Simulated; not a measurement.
# Ti2W3: a closer look at a trial structure, part 2 of 3

The task, for Ti2W3: compute bands, density of states and charges, tighten the relaxation and test it by its phonons.

DFT PBE, scalar-relativistic, plane waves, PAW. The steps go on from the part before.

### 4 Tight relaxation for the response runs, on the response runs' mesh and smearing

input.yaml

```yaml
crystal:
  lattice:
    - [0.0, 2.2742909092, 11.3997820402]
    - [1.5862527022, 0.0, 11.3997820402]
    - [1.5862527022, 2.2742909092, 0.0]
  atoms:
    - { symbol: Ti, position: [0.1954580362, 0.1954580362, 0.8045419638] }
    - { symbol: Ti, position: [0.8045419638, 0.8045419638, 0.1954580362] }
    - { symbol: W, position: [0.0, 0.0, 0.0] }
    - { symbol: W, position: [0.5976668756, 0.5976668756, 0.4023331244] }
    - { symbol: W, position: [0.4023331244, 0.4023331244, 0.5976668756] }
basis:
  ecutwfc: 420
kpoints:
  mp_grid: { grid: [14, 14, 14] }
hamiltonian:
  xc: pbe
scf:
  occupations: { method: fermi_dirac, width: 0.15 }
output:
  forces: true
  stress: true
  eigenvalues: true
relax:
  adjacent_minimum: "off"
  f_tol: 0.001
  max_steps: 60
  cell: { stress_tol: 0.01 }
```

Command:

```sh
$ dft run input.yaml --threads 4 --pin off --max-ram 8192MiB --backend cpu --events-out ev --progress --plain --runs-dir out
```

Output:

```text
Warning: RAYON_NUM_THREADS=4 ignored (pool sized by the plan → 4); use --threads N
basis.fft_grid_basis auto: the FFT boxes are laid along the combinations [[1, -1, 0], [0, 1, 0], [0, 0, 1]] of the cell's own vectors, 2.773, 11.510 and 2.773 Å long. The dense box has 20×80×20 points. Along the cell's own vectors, as sized, it would have 80×80×20, 4.00 times as many. basis.fft_grid_basis: typed keeps the cell's own vectors: state it where this run's energies or levels are differenced outside the engine with another run's, or held beside a run that keeps those vectors.
band count auto-derived: 41 (N_el = 66.0; filled up to band 33; 40 by the electrons, moments and atoms)
Engine: dft, x86_64-unknown-linux-gnu
Pseudopotentials: kind: paw
Pseudopotential: Ti, paw, valence charge 12, recommended cutoff 420 eV (normal), Ti.paw
Pseudopotential: W, paw, valence charge 14, recommended cutoff 420 eV (normal), W.paw
Functional definition: PBE
  parameter kappa = 0.804
  parameter beta = 0.06672455060314922
  exchange = pbe_x(kappa = kappa, mu = beta*pi^2/3)
  correlation = pbe_c(beta = beta)
Crystal: 5 atoms, lattice volume = 82.252 Å³
Basis set: ecut = 420 eV, 1629 PW (Γ), FFT grids on a1−a2, a2, a3, exchange–correlation on 40×160×40 points (8 copies of the dense FFT grid, shifted against one another)
Bands: 41, of which v1, the nominal top of the filled ones, is band 33 counted from 1 (32 counted from 0)
Symmetry: 8 space group operations
Space group: Fmmm (ITA 69), of the structure as read, at distance tolerance 4.3e-5 Å
k-points: 428 of 2744
Non-local potential: Ti, projectors of the file, l = 0: 3, l = 1: 2, l = 2: 3, l = 3: 1
Non-local potential: W, projectors of the file, l = 0: 3, l = 1: 2, l = 2: 2, l = 3: 1
PAW form: soft (Blöchl's): semilocal exchange-correlation on the pseudo side does not see the compensation charge
PAW one-centre angular grid: Ti, 590 points (default); XC on 64 Gauss nodes
PAW one-centre angular grid: W, 590 points (default); XC on 64 Gauss nodes
Initial density: superposition of atomic densities (neutral atoms: chi_scale 0, normalization atom), corrected by the library's trained network
Initial wavefunctions: pseudopotential atomic-orbital guess
Functional: x = pbe(κ = 0.804, μ = 0.2195149727645171), c = pbe(β = 0.06672455060314922)
SCF iter   1: F=—  HF=-36154.041161 eV  |F-HF|=—  |Δ(HF+E_count)|=         —  Δρ=1.50e-2  dr2=2.54e0  ethr=1.77e-3  ⟨swp⟩=4.1  Hψ=64464  notcnv=0
preconditioner: auto → Kerker (q_TF=auto, 2.630 Å⁻¹)  [metal: Δε(μ)=0.001 eV  Ē_g=4.236 eV  σ=0.150 eV  W_gap=0.00  n_scr=24 (ndim 8)  ℏωp=20.9 eV  f_vac=0.000  D(μ)=5.87/eV (n_scr^D=70)]
SCF iter   2: F=—  HF=-36153.990335 eV  |F-HF|=—  |Δ(HF+E_count)|=   5.08e-2  Δρ=7.56e-3  dr2=7.73e-1  ethr=1.77e-3  ⟨swp⟩=1.0  Hψ=20978  notcnv=0
SCF iter   3: F=—  HF=-36153.967192 eV  |F-HF|=—  |Δ(HF+E_count)|=   2.31e-2  Δρ=8.74e-4  dr2=6.06e-3  ethr=1.17e-3  ⟨swp⟩=1.0  Hψ=17961  notcnv=0
SCF iter   4: F=—  HF=-36153.966755 eV  |F-HF|=—  |Δ(HF+E_count)|=   4.37e-4  Δρ=2.46e-4  dr2=9.87e-5  ethr=9.18e-6  ⟨swp⟩=1.2  Hψ=17638  notcnv=0
SCF iter   5: F=—  HF=-36153.966756 eV  |F-HF|=—  |Δ(HF+E_count)|=   2.02e-7  Δρ=5.03e-5  dr2=2.51e-6  ethr=1.50e-7  ⟨swp⟩=2.0  Hψ=23515  notcnv=0
SCF iter   6: F=—  HF=-36153.966755 eV  |F-HF|=—  |Δ(HF+E_count)|=   3.49e-7  Δρ=1.21e-5  dr2=1.70e-7  ethr=1.52e-10  ⟨swp⟩=8.0  Hψ=78965  notcnv=0
SCF iter   7: F=-36153.966755 eV  HF=-36153.966755 eV  |F-HF|=6.35e-9  |Δ(HF+E_count)|=   2.19e-8  Δρ=2.66e-6  dr2=7.89e-9  ethr=1.52e-10  ⟨swp⟩=4.0  Hψ=53055  notcnv=0
SCF 1 converged in 7 iterations: F = -36153.966755 eV  dr2 = 7.89e-9
relax step   1: F+E_penalty+E_count = -36153.96675530 eV  Δ(F+E_penalty+E_count) = +0.000e0 eV  max|allowed force component| = 5.858e-2 eV/Å  Δτ_max = 0.0000 Å  P = +0.362 GPa  Ω = 82.252 Å³  (7 SCF iters, dr2 threshold 1.00e-7 eV, accepted)
Crystal: 5 atoms, lattice volume = 82.552 Å³
Initial density: handed on by an earlier stage of this run
Initial wavefunctions: those handed on with the density
iter 1 solved again at ethr=9.53e-5 eV; its pass at ethr=3.10e-3 eV (dr2=6.29e-2 eV) is discarded
SCF iter   1: F=—  HF=-36153.970565 eV  |F-HF|=—  |Δ(HF+E_count)|=         —  Δρ=3.09e-3  dr2=6.22e-2  ethr=9.53e-5  ⟨swp⟩=1.1  Hψ=80077  notcnv=0
preconditioner: auto → Kerker (q_TF=auto, 2.628 Å⁻¹)  [metal: Δε(μ)=0.000 eV  Ē_g=4.289 eV  σ=0.150 eV  W_gap=0.00  n_scr=24 (ndim 8)  ℏωp=20.8 eV  f_vac=0.000  D(μ)=5.79/eV (n_scr^D=70)]
SCF iter   2: F=—  HF=-36153.967238 eV  |F-HF|=—  |Δ(HF+E_count)|=   3.33e-3  Δρ=1.66e-3  dr2=1.84e-2  ethr=9.42e-5  ⟨swp⟩=1.0  Hψ=17548  notcnv=0
SCF iter   3: F=—  HF=-36153.965488 eV  |F-HF|=—  |Δ(HF+E_count)|=   1.75e-3  Δρ=2.23e-4  dr2=1.02e-4  ethr=2.79e-5  ⟨swp⟩=1.8  Hψ=18674  notcnv=0
SCF iter   4: F=—  HF=-36153.965488 eV  |F-HF|=—  |Δ(HF+E_count)|=   3.26e-7  Δρ=5.58e-5  dr2=6.17e-6  ethr=1.55e-7  ⟨swp⟩=2.0  Hψ=23375  notcnv=0
iter 5 did not close the SCF: its close was put off for the readings that it lacked (scf_convergence_deferred on its scf_iter line)
SCF iter   5: F=-36153.965487 eV  HF=-36153.965487 eV  |F-HF|=1.46e-7  |Δ(HF+E_count)|=   8.63e-7  Δρ=1.32e-5  dr2=2.01e-7  ethr=9.35e-9  ⟨swp⟩=2.0  Hψ=23681  notcnv=0
SCF iter   6: F=-36153.965487 eV  HF=-36153.965487 eV  |F-HF|=1.07e-8  |Δ(HF+E_count)|=   3.52e-8  Δρ=3.40e-6  dr2=1.50e-8  ethr=3.05e-10  ⟨swp⟩=3.8  Hψ=66377  notcnv=0
SCF 2 converged in 6 iterations: F = -36153.965487 eV  dr2 = 1.50e-8
relax step   2: F+E_penalty+E_count = -36153.96548682 eV  Δ(F+E_penalty+E_count) = +1.268e-3 eV  max|allowed force component| = 4.513e-2 eV/Å  Δτ_max = 0.0158 Å  P = -0.772 GPa  Ω = 82.552 Å³  energy of the carried Pulay correction = -9.181e-5 eV  (6 SCF iters, dr2 threshold 5.00e-7 eV, rejected (line search))
Crystal: 5 atoms, lattice volume = 82.337 Å³
iter 1 solved again at ethr=1.08e-5 eV; its pass at ethr=3.10e-3 eV (dr2=7.13e-3 eV) is discarded
SCF iter   1: F=—  HF=-36153.968661 eV  |F-HF|=—  |Δ(HF+E_count)|=         —  Δρ=1.35e-3  dr2=7.09e-3  ethr=1.08e-5  ⟨swp⟩=1.8  Hψ=81960  notcnv=0
preconditioner: auto → Kerker (q_TF=auto, 2.630 Å⁻¹)  [metal: Δε(μ)=0.002 eV  Ē_g=4.313 eV  σ=0.150 eV  W_gap=0.00  n_scr=24 (ndim 8)  ℏωp=20.9 eV  f_vac=0.000  D(μ)=5.68/eV (n_scr^D=66)]
SCF iter   2: F=—  HF=-36153.968031 eV  |F-HF|=—  |Δ(HF+E_count)|=   6.30e-4  Δρ=7.46e-4  dr2=2.18e-3  ethr=1.07e-5  ⟨swp⟩=1.0  Hψ=17548  notcnv=0
SCF iter   3: F=—  HF=-36153.967677 eV  |F-HF|=—  |Δ(HF+E_count)|=   3.55e-4  Δρ=1.14e-4  dr2=4.49e-5  ethr=3.31e-6  ⟨swp⟩=2.0  Hψ=21201  notcnv=0
SCF iter   4: F=—  HF=-36153.967680 eV  |F-HF|=—  |Δ(HF+E_count)|=   3.39e-6  Δρ=2.85e-5  dr2=2.25e-6  ethr=6.80e-8  ⟨swp⟩=2.0  Hψ=22213  notcnv=0
SCF iter   5: F=—  HF=-36153.967680 eV  |F-HF|=—  |Δ(HF+E_count)|=   4.38e-7  Δρ=6.45e-6  dr2=5.12e-8  ethr=3.40e-9  ⟨swp⟩=2.4  Hψ=23278  notcnv=0
SCF iter   6: F=—  HF=-36153.967680 eV  |F-HF|=—  |Δ(HF+E_count)|=   1.12e-8  Δρ=1.69e-6  dr2=4.23e-9  ethr=7.75e-11  ⟨swp⟩=2.0  Hψ=26608  notcnv=0
SCF iter   7: F=—  HF=-36153.967680 eV  |F-HF|=—  |Δ(HF+E_count)|=  5.82e-10  Δρ=2.92e-7  dr2=1.07e-10  ethr=6.42e-12  ⟨swp⟩=2.1  Hψ=24518  notcnv=0
SCF iter   8: F=—  HF=-36153.967680 eV  |F-HF|=—  |Δ(HF+E_count)|=    0.00e0  Δρ=6.84e-8  dr2=3.08e-12  ethr=1.00e-12  ⟨swp⟩=1.0  Hψ=17549  notcnv=0
SCF iter   9: F=-36153.967680 eV  HF=-36153.967680 eV  |F-HF|=0.00e0  |Δ(HF+E_count)|=    0.00e0  Δρ=1.46e-8  dr2=3.63e-13  ethr=1.00e-12  ⟨swp⟩=5.3  Hψ=66997  notcnv=0
SCF 3 converged in 9 iterations: F = -36153.967680 eV  dr2 = 3.63e-13
relax step   3: F+E_penalty+E_count = -36153.96768033 eV  Δ(F+E_penalty+E_count) = -9.250e-4 eV  max|allowed force component| = 6.754e-3 eV/Å  Δτ_max = 0.0081 Å  P = -0.036 GPa  Ω = 82.337 Å³  energy of the carried Pulay correction = -2.625e-5 eV  (9 SCF iters, accepted)
Crystal: 5 atoms, lattice volume = 82.329 Å³
iter 1 solved again at ethr=4.65e-7 eV; its pass at ethr=3.10e-3 eV (dr2=3.07e-4 eV) is discarded
SCF iter   1: F=—  HF=-36153.967693 eV  |F-HF|=—  |Δ(HF+E_count)|=         —  Δρ=1.68e-4  dr2=3.06e-4  ethr=4.65e-7  ⟨swp⟩=1.0  Hψ=66283  notcnv=0
preconditioner: auto → Kerker (q_TF=auto, 2.630 Å⁻¹)  [metal: Δε(μ)=0.001 eV  Ē_g=4.311 eV  σ=0.150 eV  W_gap=0.00  n_scr=24 (ndim 8)  ℏωp=20.9 eV  f_vac=0.000  D(μ)=5.70/eV (n_scr^D=70)]
SCF iter   2: F=—  HF=-36153.967690 eV  |F-HF|=—  |Δ(HF+E_count)|=   3.48e-6  Δρ=8.46e-5  dr2=9.16e-5  ethr=4.64e-7  ⟨swp⟩=1.0  Hψ=17548  notcnv=0
SCF iter   3: F=—  HF=-36153.967695 eV  |F-HF|=—  |Δ(HF+E_count)|=   5.38e-6  Δρ=9.74e-6  dr2=2.13e-7  ethr=1.39e-7  ⟨swp⟩=1.0  Hψ=17560  notcnv=0
SCF iter   4: F=—  HF=-36153.967693 eV  |F-HF|=—  |Δ(HF+E_count)|=   2.55e-6  Δρ=1.95e-6  dr2=3.24e-9  ethr=3.22e-10  ⟨swp⟩=2.0  Hψ=21721  notcnv=0
iter 5 did not close the SCF: its close was put off for the readings that it lacked (scf_convergence_deferred on its scf_iter line)
SCF iter   5: F=-36153.967693 eV  HF=-36153.967693 eV  |F-HF|=2.76e-10  |Δ(HF+E_count)|=  3.93e-10  Δρ=4.46e-7  dr2=3.95e-10  ethr=4.91e-12  ⟨swp⟩=2.0  Hψ=25550  notcnv=0
SCF iter   6: F=-36153.967693 eV  HF=-36153.967693 eV  |F-HF|=1.46e-11  |Δ(HF+E_count)|=  2.18e-11  Δρ=1.06e-7  dr2=8.28e-12  ethr=1.00e-12  ⟨swp⟩=1.9  Hψ=38907  notcnv=0
SCF 4 converged in 6 iterations: F = -36153.967693 eV  dr2 = 8.28e-12
relax step   4: F+E_penalty+E_count = -36153.96769257 eV  Δ(F+E_penalty+E_count) = -1.224e-5 eV  max|allowed force component| = 1.598e-3 eV/Å  Δτ_max = 0.0003 Å  P = -0.014 GPa  Ω = 82.329 Å³  energy of the carried Pulay correction = -2.374e-5 eV  (6 SCF iters, dr2 threshold 1.29e-8 eV, accepted)
Crystal: 5 atoms, lattice volume = 82.321 Å³
iter 1 solved again at ethr=2.43e-7 eV; its pass at ethr=3.10e-3 eV (dr2=1.61e-4 eV) is discarded
SCF iter   1: F=—  HF=-36153.967689 eV  |F-HF|=—  |Δ(HF+E_count)|=         —  Δρ=1.22e-4  dr2=1.60e-4  ethr=2.43e-7  ⟨swp⟩=1.0  Hψ=66254  notcnv=0
preconditioner: auto → Kerker (q_TF=auto, 2.630 Å⁻¹)  [metal: Δε(μ)=0.001 eV  Ē_g=4.312 eV  σ=0.150 eV  W_gap=0.00  n_scr=24 (ndim 8)  ℏωp=20.9 eV  f_vac=0.000  D(μ)=5.70/eV (n_scr^D=70)]
SCF iter   2: F=—  HF=-36153.967691 eV  |F-HF|=—  |Δ(HF+E_count)|=   1.30e-6  Δρ=6.14e-5  dr2=4.83e-5  ethr=2.43e-7  ⟨swp⟩=1.0  Hψ=17548  notcnv=0
SCF iter   3: F=—  HF=-36153.967697 eV  |F-HF|=—  |Δ(HF+E_count)|=   6.49e-6  Δρ=6.75e-6  dr2=1.31e-7  ethr=7.32e-8  ⟨swp⟩=1.0  Hψ=17561  notcnv=0
SCF iter   4: F=—  HF=-36153.967697 eV  |F-HF|=—  |Δ(HF+E_count)|=   2.62e-7  Δρ=1.41e-6  dr2=2.71e-9  ethr=1.99e-10  ⟨swp⟩=2.0  Hψ=20812  notcnv=0
iter 5 did not close the SCF: its close was put off for the readings that it lacked (scf_convergence_deferred on its scf_iter line)
SCF iter   5: F=-36153.967697 eV  HF=-36153.967697 eV  |F-HF|=2.91e-10  |Δ(HF+E_count)|=  2.18e-10  Δρ=2.94e-7  dr2=3.37e-10  ethr=4.11e-12  ⟨swp⟩=2.0  Hψ=23637  notcnv=0
SCF iter   6: F=-36153.967697 eV  HF=-36153.967697 eV  |F-HF|=7.28e-12  |Δ(HF+E_count)|=  2.18e-11  Δρ=6.87e-8  dr2=4.07e-12  ethr=1.00e-12  ⟨swp⟩=2.1  Hψ=47002  notcnv=0
SCF 5 converged in 6 iterations: F = -36153.967697 eV  dr2 = 4.07e-12
relax step   5: F+E_penalty+E_count = -36153.96769726 eV  Δ(F+E_penalty+E_count) = -4.698e-6 eV  max|allowed force component| = 2.485e-4 eV/Å  Δτ_max = 0.0002 Å  P = +0.006 GPa  Ω = 82.321 Å³  energy of the carried Pulay correction = -2.127e-5 eV  (6 SCF iters, dr2 threshold 3.27e-9 eV, accepted)
Initial wavefunctions: pseudopotential atomic-orbital guess (no wavefunctions were taken with the density)
iter 1 solved again at ethr=1.01e-7 eV; its pass at ethr=3.10e-3 eV (dr2=6.66e-5 eV) is discarded
SCF iter   1: F=—  HF=-36153.967705 eV  |F-HF|=—  |Δ(HF+E_count)|=         —  Δρ=3.31e-5  dr2=2.26e-8  ethr=1.01e-7  ⟨swp⟩=3.1  Hψ=104634  notcnv=0
eigensolver tolerance schedule: the retry pair's looser diagonalisation over-reported the residual by 2951.63 of it (diagonalisation noise at 0.11 of the residual, at the tolerance the schedule requests for it); recorded, not acted on — ethr = c·dr2/N_el stays at c = 1.0e-1
SCF iter   2: F=—  HF=-36153.967720 eV  |F-HF|=—  |Δ(HF+E_count)|=   1.44e-5  Δρ=1.69e-5  dr2=5.98e-9  ethr=3.42e-11  ⟨swp⟩=3.0  Hψ=37829  notcnv=0
SCF iter   3: F=—  HF=-36153.967720 eV  |F-HF|=—  |Δ(HF+E_count)|=   4.12e-7  Δρ=5.77e-7  dr2=7.97e-11  ethr=9.06e-12  ⟨swp⟩=1.2  Hψ=19293  notcnv=0
SCF iter   4: F=—  HF=-36153.967720 eV  |F-HF|=—  |Δ(HF+E_count)|=  2.69e-10  Δρ=1.68e-7  dr2=1.15e-11  ethr=1.00e-12  ⟨swp⟩=1.0  Hψ=17548  notcnv=0
iter 5 did not close the SCF: its close was put off for the readings that it lacked (scf_convergence_deferred on its scf_iter line)
SCF iter   5: F=-36153.967720 eV  HF=-36153.967720 eV  |F-HF|=7.28e-12  |Δ(HF+E_count)|=    0.00e0  Δρ=3.61e-8  dr2=7.09e-13  ethr=1.00e-12  ⟨swp⟩=1.0  Hψ=17548  notcnv=0
iter 6 did not close the SCF: its close was put off for the readings that it lacked (scf_convergence_deferred on its scf_iter line)
SCF iter   6: F=-36153.967720 eV  HF=-36153.967720 eV  |F-HF|=0.00e0  |Δ(HF+E_count)|=  7.28e-12  Δρ=4.84e-9  dr2=2.34e-14  ethr=1.00e-12  ⟨swp⟩=1.0  Hψ=17548  notcnv=0
iter 7 did not close the SCF: its close was put off for the readings that it lacked (scf_convergence_deferred on its scf_iter line)
SCF iter   7: F=-36153.967720 eV  HF=-36153.967720 eV  |F-HF|=3.64e-11  |Δ(HF+E_count)|=  1.46e-11  Δρ=2.19e-9  dr2=3.80e-15  ethr=1.00e-12  ⟨swp⟩=1.0  Hψ=17548  notcnv=0
iter 8 did not close the SCF: its close was put off for the readings that it lacked (scf_convergence_deferred on its scf_iter line)
SCF iter   8: F=-36153.967720 eV  HF=-36153.967720 eV  |F-HF|=7.28e-12  |Δ(HF+E_count)|=  2.91e-11  Δρ=7.97e-10  dr2=3.51e-16  ethr=1.00e-12  ⟨swp⟩=1.0  Hψ=17548  notcnv=0
SCF iter   9: F=-36153.967720 eV  HF=-36153.967720 eV  |F-HF|=0.00e0  |Δ(HF+E_count)|=    0.00e0  Δρ=2.60e-10  dr2=4.38e-17  ethr=1.00e-12  ⟨swp⟩=2.0  Hψ=40215  notcnv=0
SCF 6 converged in 9 iterations: F = -36153.967720 eV  dr2 = 4.38e-17
relax step   6: F+E_penalty+E_count = -36153.96771996 eV  Δ(F+E_penalty+E_count) = -2.269e-5 eV  max|allowed force component| = 2.507e-4 eV/Å  Δτ_max = 0.0000 Å  P = +0.005 GPa  Ω = 82.321 Å³  stress off target by 7.46e-3 GPa  SCF on the basis re-selected at this cell (its energy is not comparable with the rows above)  (9 SCF iters)
basis re-selected at this cell: Δ(F+E_penalty+E_count) = -2.269e-5 eV, ΔP = -0.000 GPa vs the last step (what re-selecting the basis moved, of the pressure what is left beyond the Pulay correction that the steps carried, after the strain that the cell walked since its last selection, with what the two solves' SCF thresholds leave and, on support functions, any second-order correction that the steps lacked; it is no measure of the basis error at this ecutwfc). This SCF's stress stands 7.46e-3 GPa from its target on what of the cell is left free (relax.cell.stress_tol is 1.00e-2 GPa) and its largest allowed force component is 2.51e-4 eV/Å (relax.f_tol is 1.00e-3 eV/Å): within both
SCF converged after 9 iterations
Free energy (F): -36153.967720 eV
Harris-Foulkes:  -36153.967720 eV  (|F-HF|=0.00e0)
Internal energy: -36153.553592 eV  (E = F + TS)
E sigma→0 (E₀):  -36153.760656 eV
Entropy (-TS):   -0.414128 eV (-82.826 meV/atom)
Fermi energy:    18.332886 eV
--- Per-component energies (eV) ---
  E_band       = -593.223798
  E_kinetic    = 1894.183870
  E_local      = -3748.841090  (includes V_loc(G=0)·N_el)
  E_nonlocal   = 18.151769
  E_hartree    = 1459.946266
  E_xc         = -995.402277
  E_vxc        = -959.868263  (∫ρ·V_xc dr)
  E_paw        = -27782.696000  (= ΣΔE_a)
  E_vpaw       = -716.742689  (= ΣTr[D̂ρ^β])
  E_aug_tail   = 0.000074  (compensation charges beyond the density's cutoff)
  E_ewald      = -6998.896203
  E_smearing   = -0.414128  (= −TS)
  E_closure    = 0.000000  (closes the sum)
  Σ components = -36153.967720   (vs F -36153.967720, Δ=0.00e0)
--- Forces (eV/Å), atoms counted from 1 ---
  atom   1  Ti    -0.00000000     0.00000000     0.00012569
  atom   2  Ti     0.00000000    -0.00000000    -0.00012569
  atom   3  W      0.00000000     0.00000000     0.00000000
  atom   4  W     -0.00000000     0.00000000    -0.00025065
  atom   5  W      0.00000000    -0.00000000     0.00025065
  max |Σ_I F_I| component: 5.42e-20 eV/Å
--- Stress (GPa, compression-positive) ---
        0.003712       0.000000       0.000000
        0.000000       0.007455      -0.000000
        0.000000      -0.000000       0.005234
  P = ⅓ Tr σ = 0.0055 GPa (0.055 kbar)
--- Band table (eV; the first three rows and the last of 428) ---
  k-point 0: bands = ["-55.4598", "-55.2280", "-55.2178", "-38.0543", "-38.0114", "-20.0972", "-19.5296", "-19.4436", "-19.1866", "-19.1614", "-19.1394", "-19.0593", "-18.9687", "-18.9687", "-14.4182", "-14.1579", "-14.0671", "-14.0051", "-13.9158", "-13.9142", "9.7409", "11.4274", "12.3353", "13.4799", "14.8993", "15.5031", "16.3496", "17.1658", "17.3852", "17.8584", "17.9166", "18.2512", "18.4939", "18.7285", "18.9809", "18.9861", "19.6257", "20.2709", "20.3635", "20.3694", "20.8593"]
  k-point 1: bands = ["-55.4564", "-55.2251", "-55.2153", "-38.0496", "-38.0078", "-20.0852", "-19.5698", "-19.4203", "-19.2122", "-19.2101", "-19.1147", "-19.0850", "-18.9907", "-18.9896", "-14.4124", "-14.1616", "-14.0780", "-14.0216", "-13.9310", "-13.9286", "9.9150", "11.5865", "12.5067", "13.6065", "15.0071", "15.5327", "16.3606", "17.1515", "17.3284", "17.5224", "18.0016", "18.1064", "18.4941", "18.6454", "18.7866", "18.9891", "19.8438", "20.2170", "20.2593", "20.3898", "20.7815"]
  k-point 2: bands = ["-55.4469", "-55.2169", "-55.2085", "-38.0365", "-37.9978", "-20.0526", "-19.6609", "-19.3937", "-19.3063", "-19.2724", "-19.1699", "-19.1171", "-19.0267", "-19.0188", "-14.3965", "-14.1835", "-14.1101", "-14.0845", "-13.9602", "-13.9509", "10.4098", "12.0157", "12.9705", "13.9606", "15.2885", "15.5903", "16.3609", "16.9190", "17.0949", "17.2468", "17.6623", "17.8200", "18.4498", "18.5629", "18.6624", "19.1091", "20.0678", "20.1266", "20.2970", "20.6444", "20.6810"]
  k-point 427: bands = ["-55.4598", "-55.2280", "-55.2178", "-38.0543", "-38.0114", "-20.0973", "-19.5292", "-19.4436", "-19.1866", "-19.1617", "-19.1394", "-19.0593", "-18.9687", "-18.9687", "-14.4179", "-14.1582", "-14.0671", "-14.0051", "-13.9158", "-13.9142", "9.7810", "11.2382", "12.4633", "13.6283", "14.8520", "15.5010", "16.3618", "17.1438", "17.2853", "17.4242", "17.9636", "18.3585", "18.5313", "18.7518", "18.9549", "19.2537", "19.4535", "20.4007", "20.5258", "20.7074", "20.9146"]
--- Relaxed structure (5 steps of the walk, 4 accepted, 1 SCFs on fresh bases) ---
  F+E_penalty+E_count = -36153.96771996 eV   max|allowed force component| = 2.507e-4 eV/Å   (the final SCF, on the basis selected at the relaxed cell)
  cell:  # Å, volume = 82.3212 Å³
    - [-1.1330660653103065e-33, 2.2716320363468596, 11.390606041621817]
    - [1.5907309729769228, -2.3576191732012186e-34, 11.390606041621817]
    - [1.5907309729769228, 2.2716320363468596, -6.499063999504185e-35]
  atoms:
    - { symbol: Ti, position: [0.19583206443111853, 0.19583206443111853, 0.8041679355688814] }
    - { symbol: Ti, position: [0.8041679355688816, 0.8041679355688816, 0.19583206443111845] }
    - { symbol: W, position: [1.902145442188636e-21, 1.9021454421885997e-21, -1.9021454421886347e-21] }
    - { symbol: W, position: [0.5977322941557254, 0.5977322941557254, 0.4022677058442746] }
    - { symbol: W, position: [0.4022677058442747, 0.4022677058442747, 0.5977322941557253] }
```

Wall time 2.8 min (4 threads of Intel Xeon at 2.70GHz, shared host); peak memory 1.3 GiB.

Step by step:

```
step  energy from step 1 (eV/cell)  largest force component (eV/Å)  pressure (GPa)  volume (Å³)
   1                        0.0000                          0.0586            0.36        82.25
   2                        0.0013                          0.0451           -0.77        82.55
   3                       -0.0009                          0.0068           -0.04        82.34
   4                       -0.0009                          0.0016           -0.01        82.33
   5                       -0.0009                          0.0002            0.01        82.32
   6                       -0.0010                          0.0003            0.01        82.32
```

Step 1 is the start. Step 6 repeats the geometry before it on a plane-wave basis chosen anew for that cell, so its energy need not be comparable with the rows above. Step 2 was tried and not accepted.

Lengths and angles in the start's conventional setting:

|  | before | after | change |
| --- | --- | --- | --- |
| a (Å) | 3.173 | 3.181 | +0.3 % |
| b (Å) | 4.549 | 4.543 | -0.1 % |
| c (Å) | 22.800 | 22.781 | -0.1 % |
| volume (Å³/atom) | 16.45 | 16.46 | +0.1 % |
| shortest distance (Å) | 2.734 | 2.736 | +0.1 % |
| space group (0.01 Å) | Fmmm | Fmmm | same |

The run keeps the 8 symmetry operations of the start, so it could not have lowered the symmetry.

(Continued in part 3 of 3.)
